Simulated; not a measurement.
# Monolayer NbTe2 (1H type, a generated structure): what a tunnelling microscope would see

Aim: relax monolayer NbTe2 (1H type, a generated structure), then simulate its STM images at several biases.

Computed with an electronic-structure code (DFT PBE+D3(BJ), scalar-relativistic, plane waves, PAW, unless a step's input says otherwise).

### Step 1. The system as given

Symmetry: P-6m2, No. 187, hexagonal system. The conventional cell has a = 3.898 Å, b = 3.898 Å, c = 20.660 Å, α = 90.00°, β = 90.00°, γ = 120.00°. Around Nb (site symmetry -6m2) lie 6 Te at 2.90 Å. Te (site symmetry 3m) has 3 Nb at 2.90 Å as nearest neighbours.

As a file:

```
CELL_PARAMETERS angstrom
3.89850 0.00000 0.00000
-1.94925 3.37620 0.00000
0.00000 0.00000 20.66000
ATOMIC_POSITIONS crystal
Nb 0.00000 0.00000 0.50000
Te 0.33333 0.66667 0.58858
Te 0.33333 0.66667 0.41142
```

Free-standing sheet.

### Step 2. Relaxing the sheet and its cell in the plane

input.yaml reads:

```yaml
crystal:
  lattice:
    - [3.89849984, 0.0, 0.0]
    - [-1.94924992, 3.3761999, 0.0]
    - [0.0, 0.0, 20.6599966276]
  atoms:
    - { symbol: Nb, position: [0.0, 0.0, 0.5] }
    - { symbol: Te, position: [0.33333333, 0.66666667, 0.5885768932] }
    - { symbol: Te, position: [0.33333333, 0.66666667, 0.4114231068] }
basis:
  ecutwfc: 420.0
  fft_grid_basis: typed
kpoints:
  mp_grid: { grid: [12, 12, 1] }
hamiltonian:
  xc: pbe
  dispersion: d3bj
  pseudopotentials: { kind: paw }
scf:
  occupations: { method: gaussian, width: 0.05 }
output:
  forces: true
  eigenvalues: true
  stress: true
efield:
  axis: 3
  dipole_correction: true
  ramp_width: 0.04
relax:
  adjacent_minimum: "off"
  f_tol: 0.02
  max_steps: 60
  cell: { fix: [c, alpha, beta], stress_tol: 0.05 }
```

On the command line:

```console
$ dft run input.yaml --threads 1 --pin off --max-ram 2211MiB --backend cpu --events-out ev --progress --plain --runs-dir out
```

Log, shortened:

```text
Warning: RAYON_NUM_THREADS=1 ignored (pool sized by the plan → 1); use --threads N
[...]
Pseudopotentials: kind: paw
Pseudopotential: Nb, paw, valence charge 13, recommended cutoff 420 eV (normal), Nb.paw
Pseudopotential: Te, paw, valence charge 16, recommended cutoff 420 eV (normal), Te.paw
Functional definition: PBE
[...]
Crystal: 3 atoms, lattice volume = 271.929 Å³
Basis set: ecut = 420 eV, 5361 PW (Γ), exchange–correlation on 54×54×288 points (8 copies of the dense FFT grid, shifted against one another)
Bands: 27, of which v1, the nominal top of the filled ones, is band 23 counted from 1 (22 counted from 0)
Symmetry: 6 space group operations
k-points: 19 of 144 (time reversal used)
[...]
SCF iter   1: F=—  HF=-18514.271670 eV  |F-HF|=—  |Δ(HF+E_count)|=         —  Δρ=2.27e-3  dr2=2.67e-2  ethr=1.77e-3  p=0.000 e·Å  D=4.19e-14 V/Å  ΔV_dip=-0.00 eV  dr2_dipole=1.25e-8  V_vac-E_F(+/−)=4.93/4.93 eV  ⟨swp⟩=8.9  Hψ=2513  notcnv=0
[...]
relax step   1: F+E_penalty+E_count = -18514.27922617 eV  Δ(F+E_penalty+E_count) = +0.000e0 eV  max|allowed force component| = 7.141e-1 eV/Å  Δτ_max = 0.0000 Å  P = -2.489 GPa  Ω = 271.929 Å³  fix = [c, alpha, beta]  reactions: c -1.544 GPa  (7 SCF iters, dr2 threshold 1.00e-7 eV, accepted)
[...]
SCF converged after 6 iterations
Free energy (F): -18514.626852 eV
[...]
E sigma→0 (E₀):  -18514.624049 eV
Entropy (-TS):   -0.005607 eV (-1.869 meV/atom)
Fermi energy:    0.577606 eV
Dipole field:    D = 0.000000 V/Å  (p = 0.000000 e·Å, saw-weighted, corrected)
Work function:   Φ+ = 4.9531 eV   Φ− = 4.9532 eV
Levels:          The Fermi level and band energies are counted from a zero that moves with the ramp; work functions are not
[...]
--- Forces (eV/Å), atoms counted from 1 ---
  atom   1  Nb    -0.00000000     0.00000000     0.00000001
  atom   2  Te     0.00000000    -0.00000000    -0.00491754
  atom   3  Te     0.00000000    -0.00000000     0.00491750
[...]
--- Stress (GPa, compression-positive) ---
        0.036505       0.000000       0.000000
        0.000000       0.036505      -0.000000
        0.000000      -0.000000      -0.018772
  P = ⅓ Tr σ = 0.0181 GPa (0.181 kbar)
--- Band table (eV; the first three rows and the last of 19) ---
[... band rows left out ...]
[...]
--- Relaxed structure (5 steps of the walk, 5 accepted, 1 SCFs on fresh bases) ---
  F+E_penalty+E_count = -18514.62685239 eV   max|allowed force component| = 4.918e-3 eV/Å   (the final SCF, on the basis selected at the relaxed cell)
  cell:  # Å, volume = 235.5849 Å³
    - [3.6286348719588557, 0.0, 1.0987418773470563e-83]
    - [-1.8143174359794279, 3.1424899801744623, -5.768004303446677e-84]
    - [5.822753470773684e-83, -1.6784942312890237e-84, 20.6599966276]
  atoms:
    - { symbol: Nb, position: [3.700743441472176e-17, 3.2895496857430816e-17, 0.4999999999613069] }
    - { symbol: Te, position: [0.3333333333333335, 0.6666666666666669, 0.5898848356985423] }
    - { symbol: Te, position: [0.3333333333333335, 0.6666666666666669, 0.4101151643401508] }
```

Run time: 84 s. Hardware: 1 thread of Arm Neoverse V1, shared host; peak memory 0.49 GiB.

Relaxation path:

| step | E - E(step 1) (eV/cell) | largest force component (eV/Å) |
| --- | --- | --- |
| 1 | 0.0000 | 0.7141 |
| 2 | -0.2446 | 1.0213 |
| 3 | -0.3174 | 0.3235 |
| 4 | -0.3456 | 0.1117 |
| 5 | -0.3492 | 0.0053 |
| 6 | -0.3476 | 0.0049 |

Step 1 is the start. Step 6 repeats the geometry before it on a plane-wave basis chosen anew for that cell, so its energy need not be comparable with the rows above.


|  | before | after | change |
| --- | --- | --- | --- |
| a (Å) | 3.898 | 3.629 | -6.9 % |
| b (Å) | 3.898 | 3.629 | -6.9 % |
| γ (°) | 120.00 | 120.00 | +0.0 % |
| thickness between outer atoms (Å) | 3.660 | 3.714 | +1.5 % |

The cell repeats along c, and a dipole correction in the vacuum removes the field between the copies.

Read from this run: work function 4.95 eV.

### Step 3. The cell for the images

Clean surface before relaxation. Its planes from the bottom up:

```
plane  atoms per cell  height over the lowest (Å)
    1              Te                        0.00
    2              Nb                        1.86
    3              Te                        3.71
```

### Step 4. Relaxing the atoms

input.yaml reads:

```yaml
crystal:
  lattice:
    - [3.628634872, 0.0, 0.0]
    - [-1.814317436, 3.1424899802, 0.0]
    - [0.0, 0.0, 20.714040804]
  atoms:
    - { symbol: Nb, position: [0.0, 0.0, 0.4999999999] }
    - { symbol: Te, position: [0.3333333333, 0.6666666667, 0.5896503207] }
    - { symbol: Te, position: [0.3333333333, 0.6666666667, 0.4103496793] }
basis:
  ecutwfc: 420.0
  fft_grid_basis: typed
kpoints:
  mp_grid: { grid: [9, 9, 1] }
hamiltonian:
  xc: pbe
  dispersion: d3bj
  pseudopotentials: { kind: paw }
scf:
  occupations: { method: gaussian, width: 0.05 }
output:
  forces: true
  eigenvalues: true
efield:
  axis: 3
  dipole_correction: true
  ramp_width: 0.04
relax:
  adjacent_minimum: "off"
  f_tol: 0.04
  max_steps: 40
```

On the command line:

```console
$ dft run input.yaml --threads 1 --pin off --max-ram 2211MiB --backend cpu --events-out ev --progress --plain --runs-dir out
```

Log, shortened:

```text
Warning: RAYON_NUM_THREADS=1 ignored (pool sized by the plan → 1); use --threads N
[...]
Pseudopotentials: kind: paw
Pseudopotential: Nb, paw, valence charge 13, recommended cutoff 420 eV (normal), Nb.paw
Pseudopotential: Te, paw, valence charge 16, recommended cutoff 420 eV (normal), Te.paw
Functional definition: PBE
[...]
Crystal: 3 atoms, lattice volume = 236.201 Å³
Basis set: ecut = 420 eV, 4545 PW (Γ), exchange–correlation on 50×50×288 points (8 copies of the dense FFT grid, shifted against one another)
Bands: 27, of which v1, the nominal top of the filled ones, is band 23 counted from 1 (22 counted from 0)
Symmetry: 6 space group operations
k-points: 12 of 81 (time reversal used)
[...]
E sigma→0 (E₀):  -18514.623562 eV
Entropy (-TS):   -0.006791 eV (-2.264 meV/atom)
Fermi energy:    0.557290 eV
Dipole field:    D = 0.000002 V/Å  (p = 0.000003 e·Å, saw-weighted, corrected)
Work function:   Φ+ = 4.9608 eV   Φ− = 4.9609 eV
Levels:          The Fermi level and band energies are counted from a zero that moves with the ramp; work functions are not
[...]
--- Forces (eV/Å), atoms counted from 1 ---
  atom   1  Nb     0.00000000    -0.00000000    -0.00000022
  atom   2  Te    -0.00000000     0.00000000     0.01595592
  atom   3  Te    -0.00000000     0.00000000    -0.01595663
[...]
--- Band table (eV; the first three rows and the last of 12) ---
[... band rows left out ...]
[...]
--- Relaxed structure (2 steps of the walk, 2 accepted, 0 SCFs on fresh bases) ---
  F+E_penalty+E_count = -18514.62695737 eV   max|allowed force component| = 1.596e-2 eV/Å
  atoms:
    - { symbol: Nb, position: [0.0, -2.8783559898885975e-17, 0.4999999999] }
    - { symbol: Te, position: [0.3333333333333333, 0.6666666666666666, 0.5896503207] }
    - { symbol: Te, position: [0.3333333333333333, 0.6666666666666666, 0.4103496793] }
```

It took 13 s on 1 thread of Arm Neoverse V1, shared host; peak memory 0.42 GiB.

The steps of the relaxation:

```
step  E - E(step 1) (eV/cell)  largest force component (eV/Å)
   1                   0.0000                          0.0161
   2                   0.0000                          0.0160
```

Step 1 is the start.

This gives work function 4.96 eV.

(Continued in part 2 of 2.)
